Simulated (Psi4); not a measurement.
**U-wB97X/def2-TZVPP (core potential) run of SnH2F (SMILES [F][SnH2])**

What is the vertical ionisation energy of SnH2F at U-wB97X/def2-TZVPP (core potential)? The job is set up through a Python script.

The results are computed with Psi4 1.11.

1 further run of the same task is left out (set aside as unsound or not needed).

**1. Starting point**

SnH2F has 4 atoms, charge 0, and is taken as a doublet. As SMILES, `[F][SnH2]`. The shape is that of a PBE0-D4/def2-TZVP optimisation.

Bond lengths: F1–Sn2 1.932 Å, Sn2–H3 1.726 Å, Sn2–H4 1.726 Å. Angles: F1–Sn2–H3 103.3°, F1–Sn2–H4 103.3°, H3–Sn2–H4 113.3°.

**2. A single-point energy at U-wB97X/def2-TZVPP (core potential)**

Contents of job.py:

```python
import psi4

psi4.set_memory('2200 MB')
psi4.set_num_threads(1)
psi4.core.set_output_file('fh2sn.out', False)

m = psi4.geometry("""
0 2
F     -1.552600    -0.190000     0.640700
Sn     0.028300    -0.242200    -0.468300
H      1.184100    -1.054400     0.524100
H      0.395700     1.426200    -0.716700
symmetry c1
""")

psi4.set_options({
    'basis': 'def2-TZVPP',
    'reference': 'uks',
    'puream': True,
    'e_convergence': 1e-09,
    'd_convergence': 1e-08,
    'scf_type': 'pk',
    'dft_radial_points': 99,
    'dft_spherical_points': 590,
    'maxiter': 100,
})

e_tot, wfn = psi4.energy("wb97x", return_wfn=True)
psi4.oeprop(wfn, "LOWDIN_CHARGES", "DIPOLE", "MULLIKEN_CHARGES", title="WB97X")
print('E =', round(e_tot, 9))
for k, v in sorted(psi4.core.scalar_variables().items()):
    print(f'{k:45s} {v:18.10f}')
```

Command:

```bash
$ python job.py
```

fh2sn.out:

```text
[...]
    !!!  WARNING: ECP capability is in beta. Please check occupations closely.  !!!
[...]
  Running in c1 symmetry.
[...]
  Nuclear repulsion =   71.224961374238049
[...]
  Multiplicity = 2
[...]
  Nalpha       = 17
  Nbeta        = 16
[...]
    Number of basis functions: 109
[...]
 WARNING: Atomic UHF is not converging! Try casting from a smaller basis or call Rob at CCMST.
   -------------------------
[...]
   @UKS iter   1:  -315.25678221860483   -1.59595e+00   5.65914e-03 DIIS/ADIIS
[...]
   @UKS iter  13:  -315.38875075222728   -7.33280e-12   9.32743e-09 DIIS
[...]
   @S^2 Observed:                7.534948581E-01
[...]
    Orbital Energies [Eh]
    ---------------------
    Alpha Occupied:
       1A    -24.682211     2A     -5.225838     3A     -3.576371
       4A     -3.574386     5A     -3.570816     6A     -1.258622
       7A     -1.161704     8A     -1.161408     9A     -1.158014
      10A     -1.157302    11A     -1.142511    12A     -0.643743
      13A     -0.507058    14A     -0.502393    15A     -0.491372
      16A     -0.438899    17A     -0.322233
    Alpha Virtual:
      18A      0.038534    19A      0.088192    20A      0.100275
      21A      0.157995    22A      0.159900    23A      0.197659
      24A      0.233969    25A      0.266393    26A      0.268533
[...]
  @UKS Final Energy:  -315.38875075222728
   => Energetics <=
    Nuclear Repulsion Energy =             71.2249613742380490
    One-Electron Energy =                -659.2211631651773587
    Two-Electron Energy =                 293.0835272291835736
    DFT Exchange-Correlation Energy =     -20.4760761904716091
    Empirical Dispersion Energy =           0.0000000000000000
    VV10 Nonlocal Energy =                  0.0000000000000000
    Total Energy =                       -315.3887507522272813
[...]
 Multipole Moments:
 ------------------------------------------------------------------------------------
     Multipole            Electronic (a.u.)      Nuclear  (a.u.)        Total (a.u.)
 ------------------------------------------------------------------------------------
 L = 1.  Multiply by 2.5417464519 to convert [e a0] to [Debye]
 Dipole X            :         12.2222034          -11.3966557            0.8255477
 Dipole Y            :         -1.7628738            1.6850364           -0.0778374
 Dipole Z            :        -11.2918862           10.6115281           -0.6803581
 Magnitude           :                                                    1.0726019
[...]
  Mulliken Charges: (a.u.)
   Center  Symbol    Alpha    Beta     Spin     Total
       1     F     4.77037  4.71676  0.05361 -0.48713
       2    SN    10.99858 10.30272  0.69586  0.69870
       3     H     0.61553  0.49026  0.12527 -0.10579
       4     H     0.61552  0.49026  0.12526 -0.10578
   Total alpha = 17.00000, Total beta = 16.00000, Total charge =  0.00000
  Lowdin Charges: (a.u.)
   Center  Symbol    Alpha    Beta     Spin     Total
       1     F     4.67161  4.61224  0.05938 -0.28385
       2    SN    11.11079 10.32407  0.78672  0.56515
[...]
```

On the terminal:

```text
E = -315.388750752
CURRENT ENERGY                                   -315.3887507522
CURRENT REFERENCE ENERGY                         -315.3887507522
DD SOLVATION ENERGY                                 0.0000000000
DFT FUNCTIONAL TOTAL ENERGY                      -315.3887507522
DFT TOTAL ENERGY                                 -315.3887507522
DFT VV10 ENERGY                                     0.0000000000
DFT XC ENERGY                                     -20.4760761905
GRID ELECTRONS ALPHA                               17.0000001686
GRID ELECTRONS BETA                                16.0000001819
GRID ELECTRONS TOTAL                               33.0000003505
NUCLEAR REPULSION ENERGY                           71.2249613742
ONE-ELECTRON ENERGY                              -659.2211631652
PCM POLARIZATION ENERGY                             0.0000000000
PE ENERGY                                           0.0000000000
SCF ITERATION ENERGY                             -315.3887507522
SCF ITERATIONS                                     13.0000000000
SCF TOTAL ENERGY                                 -315.3887507522
TWO-ELECTRON ENERGY                               293.0835272292
XC GRID RADIAL POINTS                              99.0000000000
XC GRID SPHERICAL POINTS                          590.0000000000
XC GRID TOTAL POINTS                           224521.0000000000
```

It took 17 s on 1 thread of Intel Xeon 6975P-C (Granite Rapids), shared host; peak memory 0.9 GiB.

**3. The singlet cation, same level**

Contents of calc.py:

```python
import psi4

psi4.set_memory(2200000000)
psi4.set_num_threads(1)
psi4.core.set_output_file('psi4.out', False)

m = psi4.geometry("""
1 1
F     -1.552600    -0.190000     0.640700
Sn     0.028300    -0.242200    -0.468300
H      1.184100    -1.054400     0.524100
H      0.395700     1.426200    -0.716700
symmetry c1
""")

options = {'reference': 'rks', 'puream': True, 'e_convergence': 1e-09, 'd_convergence': 1e-08, 'scf_type': 'pk', 'dft_radial_points': 99, 'dft_spherical_points': 590}
psi4.set_options(options)

E, wfn = psi4.energy('wb97x/def2-TZVPP', return_wfn=True)
psi4.oeprop(wfn, 'MAYER_INDICES', 'MULLIKEN_CHARGES', 'DIPOLE')
print('E =', round(E, 9))
```

Command:

```bash
$ python calc.py
```

psi4.out:

```text
[...]
    !!!  WARNING: ECP capability is in beta. Please check occupations closely.  !!!
[...]
  Running in c1 symmetry.
[...]
  Nuclear repulsion =   71.224961374238049
[...]
  Multiplicity = 1
[...]
  Nalpha       = 16
  Nbeta        = 16
[...]
    Number of basis functions: 109
[...]
 WARNING: Atomic UHF is not converging! Try casting from a smaller basis or call Rob at CCMST.
   -------------------------
[...]
   @RKS iter   1:  -314.95210829109652   -1.29128e+00   5.15524e-03 DIIS/ADIIS
[...]
   @RKS iter  12:  -315.05774141775646   -2.90470e-11   9.00143e-09 DIIS
[...]
    Orbital Energies [Eh]
    ---------------------
    Doubly Occupied:
       1A    -24.927894     2A     -5.521435     3A     -3.878565
       4A     -3.866543     5A     -3.862788     6A     -1.508165
       7A     -1.459392     8A     -1.457138     9A     -1.453376
      10A     -1.446091    11A     -1.417267    12A     -0.888554
      13A     -0.735966    14A     -0.734718    15A     -0.721038
      16A     -0.675618
[...]
  @RKS Final Energy:  -315.05774141775646
   => Energetics <=
    Nuclear Repulsion Energy =             71.2249613742380490
    One-Electron Energy =                -650.2515191553312661
    Two-Electron Energy =                 284.3083104672930403
    DFT Exchange-Correlation Energy =     -20.3394941039563371
    Empirical Dispersion Energy =           0.0000000000000000
    VV10 Nonlocal Energy =                  0.0000000000000000
    Total Energy =                       -315.0577414177564606
[...]
 Multipole Moments:
 ------------------------------------------------------------------------------------
     Multipole            Electronic (a.u.)      Nuclear  (a.u.)        Total (a.u.)
 ------------------------------------------------------------------------------------
 L = 1.  Multiply by 2.5417464519 to convert [e a0] to [Debye]
 Dipole X            :         12.6087281          -11.3966557            1.2120724
 Dipole Y            :         -1.8650741            1.6850364           -0.1800377
 Dipole Z            :        -11.7417623           10.6115281           -1.1302343
 Magnitude           :                                                    1.6670221
[...]
  Mulliken Charges: (a.u.)
   Center  Symbol    Alpha    Beta     Spin     Total
       1     F     4.67780  4.67780  0.00000 -0.35561
       2    SN    10.41781 10.41781  0.00000  1.16438
       3     H     0.45219  0.45219  0.00000  0.09562
       4     H     0.45219  0.45219  0.00000  0.09561
   Total alpha = 16.00000, Total beta = 16.00000, Total charge =  1.00000
  Mayer Bond Indices:
[...]
```

On the terminal:

```text
E = -315.057741418
```

It took 11 s on 1 thread of Intel Xeon 6975P-C (Granite Rapids), shared host; peak memory 0.9 GiB.

**4. What came out**

Level: U-wB97X/def2-TZVPP (core potential).

| quantity | value |
| --- | --- |
| doublet SnH2F: total energy | -315.38875 Eh |
| doublet SnH2F: dipole moment | 2.73 D |
| doublet SnH2F: HOMO energy (highest over α and β) | -8.77 eV |
| doublet SnH2F: LUMO energy (lowest over α and β) | -2.22 eV |
| doublet SnH2F: ⟨S²⟩ | 0.753 |
| singlet cation: total energy | -315.05774 Eh |
| singlet cation: HOMO energy | -18.38 eV |
| singlet cation: LUMO energy | -9.29 eV |
| singlet cation: HOMO–LUMO gap | 9.09 eV |
| vertical ionisation energy (to the singlet cation) | 9.007 eV |

In words: The vertical ionisation energy comes to 9.01 eV (208 kcal/mol). Mulliken charges (singlet cation) run from -0.36 on F1 to +1.16 on Sn2.
